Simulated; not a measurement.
# HfO2: the cost of one run

Computed with an electronic-structure code (DFT PBE+D3(BJ), scalar-relativistic, plane waves, PAW, unless a step's input says otherwise).

**1. Starting point**

The structure is hexagonal, space group P-6m2 (No. 187). The conventional cell has a = 3.084 Å, b = 3.084 Å, c = 20.895 Å, α = 90.00°, β = 90.00°, γ = 120.00°. Around Hf (site symmetry -6m2) lie 6 O at 2.29 Å. Around O (site symmetry 3m) lie 3 Hf at 2.29 Å.

Structure file:

```
Hf O
1.0
     3.08363    0.00000    0.00000
    -1.54181    2.67050    0.00000
     0.00000    0.00000   20.89498
Hf O
1 2
Direct
  0.00000 0.00000 0.50000
  0.33333 0.66667 0.56927
  0.33333 0.66667 0.43073
```

Free-standing sheet.

**2. Relaxing the sheet and its cell in the plane**

input.yaml reads:

```yaml
crystal:
  lattice:
    - [3.08363, 0.0, 0.0]
    - [-1.541815, 2.67050192, 0.0]
    - [0.0, 0.0, 20.8949788703]
  atoms:
    - { symbol: Hf, position: [0.0, 0.0, 0.5] }
    - { symbol: O, position: [0.33333333, 0.66666667, 0.5692745106] }
    - { symbol: O, position: [0.33333333, 0.66666667, 0.4307254894] }
basis:
  ecutwfc: 420.0
  fft_grid_basis: typed
kpoints:
  mp_grid: { grid: [12, 12, 1] }
hamiltonian:
  xc: pbe
  dispersion: d3bj
  pseudopotentials: { kind: paw }
scf:
  occupations: { method: gaussian, width: 0.05 }
output:
  forces: true
  eigenvalues: true
  stress: true
efield:
  axis: 3
  dipole_correction: true
  ramp_width: 0.04
relax:
  adjacent_minimum: "off"
  f_tol: 0.02
  max_steps: 60
  cell: { fix: [c, alpha, beta], stress_tol: 0.05 }
```

Run with:

```console
> dft run input.yaml --threads 4 --pin off --max-ram 8847MiB --backend cpu --events-out ev --progress --plain --runs-dir out
```

**Question.** How long does this run take on 4 threads of Arm Neoverse N1, shared host, and how much memory does it need?

About 28 s, with a peak of 0.48 GiB.
